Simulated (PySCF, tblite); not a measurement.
**C5H10BNO3: geometry, infrared bands and NMR shifts**

Wanted: the infrared bands and NMR shifts of C5H10BNO3 (`CCC#[N+][BH2-]OCOC=O`), by calculation.

The runs use tblite 0.8.0 and PySCF 2.14.0, with density-fitted response routines of our own; the level of theory stands in each step. All values are computed, except where a source is named. Atoms count from 0, in the outputs and in this text.

### Step 1. Starting geometry

20 atoms, charge 0, multiplicity 1; geometry from: force field or distance geometry start.

Bonds of the start (Å): C0–C1 1.53, C1–C2 1.45, C2–N3 1.19, N3–B4 1.48, B4–O5 1.47, O5–C6 1.41, C6–O7 1.41, O7–C8 1.38, C8–O9 1.25, C0–H10 1.09, C0–H11 1.12, C0–H12 1.09, C1–H13 1.09, C1–H14 1.12, B4–H15 1.19, B4–H16 1.20, C6–H17 1.12, C6–H18 1.10, C8–H19 1.08.

### Step 2. Relaxing the molecule with GFN2-xTB

What the job is given:

```
{"job": {"kind": "relax", "xc": "GFN2-xTB", "basis": "xTB"}, "charge": 0, "multiplicity": 1}
C      3.710300    -1.285600    -0.414700
C      2.439000    -1.892100     0.193400
C      1.401000    -0.898600     0.005500
N      0.565300    -0.075500    -0.174900
B     -0.474600     0.959500    -0.366100
O     -1.347000     1.010900     0.811600
C     -2.450900     0.224600     0.426900
O     -3.075200     0.775800    -0.713300
C     -3.569500     2.056200    -0.584300
O     -3.501500     2.741000     0.461100
H      4.214600    -0.633300     0.303600
H      3.331000    -0.627200    -1.240300
H      4.347500    -2.103900    -0.760600
H      2.154000    -2.839200    -0.267200
H      2.635400    -2.073800     1.284200
H     -1.096100     0.676800    -1.336300
H      0.011300     2.050100    -0.505200
H     -2.087000    -0.815100     0.239700
H     -3.161000     0.276400     1.271200
H     -4.051800     2.483700    -1.456900
```

Run with:

```bash
OMP_NUM_THREADS=1 python probes_run.py task.json out
```

One launch serves the whole session: the jobs run in the order shown.

The program printed:

```text
step      E/eV     max force
  0    -873.99975    4.234
  1    -873.90719   12.675
  2    -874.42187    3.693
  3    -874.43918    4.534
  4    -874.61868    1.225
  5    -874.69656    1.188
  6    -874.77378    1.554
  7    -874.85947    0.640
  8    -874.88138    0.351
  9    -874.90922    0.537
 10    -874.92867    0.588
 11    -874.94722    0.335
 12    -874.96039    0.244
 13    -874.96913    0.253
 14    -874.97448    0.225
 15    -874.97866    0.137
 16    -874.98273    0.139
 17    -874.98659    0.188
 18    -874.98999    0.158
 19    -874.99330    0.141
 20    -874.99689    0.143
 21    -875.00059    0.184
 22    -875.00395    0.168
 23    -875.00676    0.134
 24    -875.00966    0.136
 25    -875.01353    0.193
 26    -875.01824    0.229
 27    -875.02280    0.180
 28    -875.02702    0.186
 29    -875.03147    0.177
 30    -875.03609    0.247
 31    -875.04038    0.219
 32    -875.04364    0.126
 33    -875.04587    0.095
 34    -875.04760    0.128
 35    -875.04919    0.148
 36    -875.05059    0.128
 37    -875.05187    0.096
 38    -875.05319    0.103
 39    -875.05457    0.113
 40    -875.05591    0.105
 41    -875.05711    0.093
 42    -875.05817    0.098
 43    -875.05918    0.089
 44    -875.06022    0.115
 45    -875.06146    0.118
 46    -875.06317    0.122
 47    -875.06490    0.112
 48    -875.06598    0.066
 49    -875.06694    0.053
 50    -875.06769    0.063
 51    -875.06844    0.075
 52    -875.06929    0.065
 53    -875.07034    0.090
 54    -875.07164    0.096
 55    -875.07303    0.123
 56    -875.07419    0.104
 57    -875.07501    0.059
 58    -875.07565    0.056
 59    -875.07596    0.127
 60    -875.07671    0.085
 61    -875.07717    0.040
 62    -875.07756    0.042
 63    -875.07786    0.048
 64    -875.07831    0.069
 65    -875.07879    0.060
 66    -875.07917    0.041
 67    -875.07941    0.044
 68    -875.07972    0.058
 69    -875.08010    0.067
 70    -875.08044    0.044
 71    -875.08063    0.028
 72    -875.08075    0.026
 73    -875.08086    0.032
 74    -875.08100    0.039
 75    -875.08117    0.041
 76    -875.08137    0.045
 77    -875.08162    0.055
 78    -875.08197    0.061
 79    -875.08246    0.076
 80    -875.08312    0.092
 81    -875.08387    0.076
 82    -875.08458    0.065
 83    -875.08514    0.064
 84    -875.08557    0.062
 85    -875.08594    0.089
 86    -875.08632    0.052
 87    -875.08671    0.049
 88    -875.08696    0.044
 89    -875.08730    0.056
 90    -875.08765    0.050
 91    -875.08793    0.033
 92    -875.08811    0.025
 93    -875.08825    0.032
 94    -875.08843    0.038
 95    -875.08858    0.093
 96    -875.08883    0.064
 97    -875.08902    0.036
 98    -875.08927    0.029
 99    -875.08943    0.039
100    -875.08994    0.059
101    -875.09034    0.070
102    -875.09062    0.051
103    -875.09084    0.070
104    -875.09113    0.046
105    -875.09176    0.117
106    -875.09213    0.085
107    -875.09253    0.175
108    -875.09291    0.190
109    -875.09342    0.094
110    -875.09401    0.125
111    -875.09454    0.101
112    -875.09549    0.064
113    -875.09629    0.125
114    -875.09714    0.088
115    -875.09779    0.056
116    -875.09812    0.047
117    -875.09851    0.061
118    -875.09889    0.058
119    -875.09912    0.030
120    -875.09922    0.021
121    -875.09929    0.018
122    -875.09937    0.021
123    -875.09944    0.018
124    -875.09949    0.017
125    -875.09954    0.021
126    -875.09960    0.026
127    -875.09966    0.027
128    -875.09974    0.024
129    -875.09983    0.022
130    -875.09997    0.027
131    -875.10015    0.032
132    -875.10043    0.044
133    -875.10075    0.055
134    -875.10131    0.052
135    -875.10198    0.051
136    -875.10239    0.049
137    -875.10279    0.063
138    -875.10309    0.050
139    -875.10328    0.131
140    -875.10354    0.055
141    -875.10372    0.023
142    -875.10387    0.021
143    -875.10397    0.034
144    -875.10404    0.033
145    -875.10412    0.019
146    -875.10417    0.014
147    -875.10420    0.015
148    -875.10422    0.013
149    -875.10424    0.013
150    -875.10427    0.020
151    -875.10430    0.027
152    -875.10434    0.030
153    -875.10441    0.021
154    -875.10449    0.021
155    -875.10460    0.025
156    -875.10472    0.040
157    -875.10486    0.040
158    -875.10502    0.029
159    -875.10519    0.033
160    -875.10534    0.066
161    -875.10547    0.061
162    -875.10560    0.043
163    -875.10567    0.017
164    -875.10571    0.012
165    -875.10573    0.016
166    -875.10575    0.015
167    -875.10576    0.020
168    -875.10577    0.023
169    -875.10578    0.025
170    -875.10579    0.026
171    -875.10581    0.026
172    -875.10585    0.023
173    -875.10593    0.026
174    -875.10606    0.034
175    -875.10621    0.054
176    -875.10644    0.052
177    -875.10667    0.036
178    -875.10674    0.133
179    -875.10698    0.034
180    -875.10710    0.024
181    -875.10725    0.077
182    -875.10731    0.019
183    -875.10737    0.014
184    -875.10743    0.025
185    -875.10745    0.017
186    -875.10747    0.010
```

Along the way: (not every step is listed) (the energy doesn't fall at every step)

```csv
step,energy from step 0 (eV),largest force (eV/Å)
0,0.0000,4.2337
1,0.0926,12.6755
2,-0.4221,3.6929
3,-0.4394,4.5340
4,-0.6189,1.2248
5,-0.6968,1.1877
6,-0.7740,1.5536
7,-0.8597,0.6397
8,-0.8816,0.3510
25,-1.0138,0.1925
42,-1.0584,0.0978
59,-1.0762,0.1273
76,-1.0816,0.0449
93,-1.0885,0.0320
110,-1.0943,0.1250
127,-1.0999,0.0270
144,-1.1043,0.0331
161,-1.1057,0.0611
178,-1.1070,0.1327
181,-1.1075,0.0767
182,-1.1076,0.0187
183,-1.1076,0.0143
184,-1.1077,0.0252
185,-1.1077,0.0170
186,-1.1077,0.0097
```

Distances of close pairs at the start and the end, largest changes first:

```csv
bond,before (Å),after (Å),change (Å)
O7–C8,1.379,1.318,-0.060
C8–O9,1.252,1.195,-0.057
O5–C6,1.409,1.353,-0.056
N3–B4,1.480,1.531,+0.051
C2–N3,1.187,1.148,-0.039
C6–O7,1.412,1.448,+0.036
C0–H11,1.122,1.087,-0.035
C1–H14,1.123,1.094,-0.029
```

The final coordinates are the input of the step that follows.

### Step 3. Infrared spectrum with GFN2-xTB

What the job is given:

```
{"job": {"kind": "ir", "xc": "GFN2-xTB", "basis": "xTB"}, "charge": 0, "multiplicity": 1}
C      3.732061    -1.539528    -0.132395
C      2.255743    -1.832516     0.157101
C      1.426302    -0.750493    -0.283612
N      0.810999     0.142361    -0.659498
B     -0.165372     1.309581    -0.824384
O     -1.057477     1.203017     0.341933
C     -2.176144     0.446919     0.252688
O     -3.172931     1.043262    -0.611459
C     -4.122341     1.765904    -0.051339
O     -4.337490     1.922395     1.113526
H      4.046375    -0.626153     0.365926
H      3.895248    -1.424516    -1.200857
H      4.343343    -2.362874     0.227274
H      1.942904    -2.750357    -0.349799
H      2.098027    -1.961170     1.232205
H     -0.673585     1.147172    -1.886784
H      0.515171     2.274147    -0.721886
H     -2.004744    -0.549805    -0.191122
H     -2.617873     0.348722     1.254599
H     -4.743365     2.204610    -0.854548
```

The program printed:

```text
mode    cm-1     km/mol
  1      -6.2      0.33
  2      18.3      1.36
  3      24.3      2.59
  4      36.6      2.37
  5      88.1      3.72
  6     109.1      0.58
  7     168.0      1.73
  8     203.5      0.24
  9     220.9      4.36
 10     278.6     17.04
 11     329.1      5.61
 12     349.7     10.90
 13     425.7     10.23
 14     498.2      8.72
 15     535.0     25.67
 16     581.9     32.42
 17     721.9      6.17
 18     785.1     68.31
 19     800.2     21.30
 20     848.6     23.09
 21     865.2    144.83
 22     927.8     31.64
 23     942.8     38.50
 24     955.8     12.69
 25    1027.7    258.99
 26    1055.4     11.98
 27    1067.1    108.85
 28    1075.3    142.30
 29    1081.9     66.99
 30    1131.0    195.74
 31    1164.7     29.38
 32    1177.6    114.85
 33    1200.3      0.27
 34    1267.9      3.24
 35    1289.3      9.28
 36    1340.9     10.66
 37    1364.8     29.30
 38    1406.0      7.65
 39    1414.9      5.76
 40    1437.4      4.77
 41    1484.4      7.71
 42    1490.1      7.82
 43    1795.9    549.38
 44    2373.7      7.75
 45    2465.8    148.71
 46    2505.7    134.99
 47    2797.4    121.30
 48    2815.1     75.05
 49    2897.2     27.67
 50    2950.1      4.00
 51    2961.8      3.76
 52    3054.8     16.51
 53    3055.4     17.79
 54    3057.8     10.72
```

The strongest bands and the atoms that carry them (share of the mass-weighted mode):

```csv
cm⁻¹,km/mol,atoms
865,144.8,"C6 51 %, O7 28 %"
1028,259.0,"H15 41 %, H16 27 %"
1075,142.3,"C1 15 %, H12 12 %"
1131,195.7,"C6 33 %, O5 26 %, H18 14 %, O7 11 %"
1796,549.4,"C8 60 %, O9 38 %"
2466,148.7,H15 92 %
2506,135.0,H16 92 %
2797,121.3,H19 94 %
```

### Step 4. Nuclear shieldings: PBE0/pcSseg-1

Same as in step 3 but for these lines:

```diff
@@ -1,2 +1,2 @@
-{"job": {"kind": "ir", "xc": "GFN2-xTB", "basis": "xTB"}, "charge": 0, "multiplicity": 1}
+{"job": {"kind": "nmr", "xc": "PBE0", "basis": "pcSseg-1"}, "charge": 0, "multiplicity": 1}
 C      3.732061    -1.539528    -0.132395
```

Method: GIAO PBE0/pcSseg-1 NMR shielding, non-relativistic, gas phase.

The program printed:

```text
coarse grid: 17040 points
cycle   1  E = -500.8757076776  dE =  1.642e+00  |g| = 1.103e+00  |ddm| = 3.861e+00
cycle   2  E = -500.2762347162  dE =  5.995e-01  |g| = 2.074e+00  |ddm| = 2.283e+00
cycle   3  E = -501.0993696521  dE = -8.231e-01  |g| = 3.113e-01  |ddm| = 1.669e+00
cycle   4  E = -501.1149867676  dE = -1.562e-02  |g| = 1.315e-01  |ddm| = 2.360e-01
cycle   5  E = -501.1179029977  dE = -2.916e-03  |g| = 3.457e-02  |ddm| = 7.995e-02
cycle   6  E = -501.1181127226  dE = -2.097e-04  |g| = 1.519e-02  |ddm| = 2.839e-02
cycle   7  E = -501.1181524086  dE = -3.969e-05  |g| = 5.052e-03  |ddm| = 9.613e-03
cycle   8  E = -501.1181574578  dE = -5.049e-06  |g| = 1.189e-03  |ddm| = 3.728e-03
final grid: 165584 points
cycle   9  E = -501.2052182886  dE = -4.392e-05  |g| = 1.378e-02  |ddm| = 2.977e-02
cycle  10  E = -501.2051862875  dE =  3.200e-05  |g| = 1.940e-02  |ddm| = 1.804e-02
cycle  11  E = -501.2052525439  dE = -6.626e-05  |g| = 1.974e-03  |ddm| = 1.133e-02
cycle  12  E = -501.2052532942  dE = -7.503e-07  |g| = 6.576e-04  |ddm| = 1.582e-03
cycle  13  E = -501.2052533722  dE = -7.802e-08  |g| = 2.009e-04  |ddm| = 4.473e-04
cycle  14  E = -501.2052533802  dE = -7.993e-09  |g| = 6.747e-05  |ddm| = 1.515e-04
cycle  15  E = -501.2052533810  dE = -7.833e-10  |g| = 3.007e-05  |ddm| = 5.270e-05
converged SCF energy = -501.2052533810

GIAO shielding tensors (ppm)
atom      isotropic    diamagn.    paramagn.     s11        s22        s33       span
  0 C      174.353     243.513     -69.161    165.090    170.168    187.799     22.709
  1 C      174.357     250.935     -76.578    162.786    174.000    186.287     23.501
  2 C       58.466     274.581    -216.116    -37.286    -27.338    240.021    277.307
  3 N       30.542     337.452    -306.910   -124.813   -109.130    325.568    450.381
  4 B      116.304     193.396     -77.092    107.999    110.826    130.087     22.088
  5 O      248.517     399.790    -151.274    167.565    210.615    367.370    199.805
  6 C       99.740     248.485    -148.745     66.633    102.282    130.306     63.672
  7 O       80.788     401.594    -320.806   -111.176    127.603    225.937    337.112
  8 C       21.469     238.740    -217.271    -82.532     71.295     75.644    158.176
  9 O      -92.868     402.396    -495.264   -382.104   -207.110    310.610    692.714
 10 H       30.131      27.781       2.349     25.812     28.534     36.046     10.233
 11 H       30.200      26.832       3.368     25.882     28.479     36.239     10.358
 12 H       30.286      24.335       5.951     25.697     27.267     37.895     12.198
 13 H       29.022      30.138      -1.115     23.837     27.859     35.371     11.533
 14 H       28.932      31.580      -2.648     23.804     27.985     35.006     11.202
 15 H       28.772      32.901      -4.129     24.924     30.481     30.910      5.985
 16 H       28.781      32.254      -3.473     24.996     29.625     31.722      6.726
 17 H       26.912      34.285      -7.373     21.810     28.464     30.462      8.652
 18 H       25.065      33.797      -8.731     20.941     25.404     28.851      7.910
 19 H       23.517      22.309       1.208     18.815     24.016     27.721      8.906
```

It took 38 s on 1 thread of Arm Neoverse V2, shared host; peak memory 1 GiB.

Shifts follow as δ = σ(reference) − σ, with reference shieldings (ppm) from runs at the same level and on the same kind of geometry: 1H TMS 31.72, 13C TMS 186.9, 15N NH3 267.7, 17O H2O 336.1, 11B BF3·OEt2 100.1. The references are single molecules in the gas phase, so shifts against H2O, NH3, PH3, H3PO4 or CFCl3 are not on the usual liquid scales and can be off by tens of ppm. Atoms listed in one row are averaged.

```csv
atoms,environment,σ (ppm),δ (ppm),δ scaled to CDCl3
C8,ester carbonyl carbon,21.5,165.5,159.6
C2,nitrilium-type carbon,58.5,128.5,123.5
C6,sp3 carbon bearing two oxygens,99.7,87.2,83.2
C0,methyl carbon,174.4,12.6,10.4
C1,sp3 CH2 α to a nitrile,174.4,12.6,10.4
H19,hydrogen on an ester carbonyl carbon,23.52,8.20,7.84
"H17, H18",hydrogen on an sp3 carbon bearing two oxygens,25.99,5.73,5.51
"H15, H16","hydrogen on a boron bonded to N, O",28.78,2.94,–
"H13, H14",hydrogen on an sp3 CH2 α to a nitrile,28.98,2.74,2.69
"H10, H11, H12",hydrogen on a methyl carbon,30.21,1.51,1.53
N3,donor nitrogen of a Lewis adduct,30.5,237.2,–
B4,"boron bonded to N, O, 2 H",116.3,-16.2,–
O9,ester carbonyl oxygen,-92.9,428.9,–
O7,ester alkoxy oxygen,80.8,255.3,–
O5,"oxygen bonded to C, B",248.5,87.6,–
```

The scaled column applies a straight-line fit of computed shieldings to shifts measured in CDCl3 (root-mean-square error 0.16 ppm for H, 1.9 ppm for C).

Charges from the same density, by scheme (e):

```csv
atoms,Mulliken,IAO,Hirshfeld,ESP fit
C0,-0.29,-0.41,-0.09,-0.24
C1,-0.21,-0.29,-0.02,0.09
C2,0.27,0.24,0.19,0.24
N3,-0.30,0.00,0.00,-0.18
B4,0.27,-0.06,0.01,0.35
O5,-0.55,-0.45,-0.21,-0.45
C6,0.32,0.13,0.06,0.30
O7,-0.46,-0.36,-0.11,-0.40
C8,0.43,0.41,0.17,0.61
O9,-0.42,-0.46,-0.26,-0.51
```

Mayer bond orders: C0–C1 1.03, C1–C2 1.02, C2–N3 2.65, N3–B4 0.63, B4–O5 0.86, O5–C6 1.06, C6–O7 0.81, O7–C8 1.16, C8–O9 1.95.

### Step 5. Summary of results

| quantity | value |
| --- | --- |
| strongest single infrared mode (GFN2-xTB) | 1796 cm⁻¹, 549 km/mol |
| zero-point energy (GFN2-xTB) | 94.2 kcal/mol |
| 13C shifts against TMS (PBE0/pcSseg-1) | 165.5, 128.5, 87.2, 12.6, 12.6 ppm |
| 1H shifts against TMS (PBE0/pcSseg-1, means over atoms taken as alike) | 8.20, 5.73, 2.94, 2.74, 1.51 ppm |
| 15N shifts against NH3 (PBE0/pcSseg-1) | 237.2 ppm |
| 11B shifts against BF3·OEt2 (PBE0/pcSseg-1) | -16.2 ppm |
| 17O shifts against H2O (PBE0/pcSseg-1) | 428.9, 255.3, 87.6 ppm |

In words: Relaxing lowered the energy by 1.108 eV in 186 steps; the close pair that moved most is O7–C8, from 1.379 to 1.318 Å. The lowest mode is slightly imaginary (6i cm⁻¹), a soft motion within the noise of the Hessian, so the minimum is not strictly shown. The strongest single mode, at 1796 cm⁻¹, moves mainly C8 and O9. Unscaled tight-binding wavenumbers are off by several per cent, some by more. Its intensities can rank the bands wrongly. At PBE0/pcSseg-1: Shielding is most anisotropic at O9 (span 693 ppm, paramagnetic term -495 ppm).
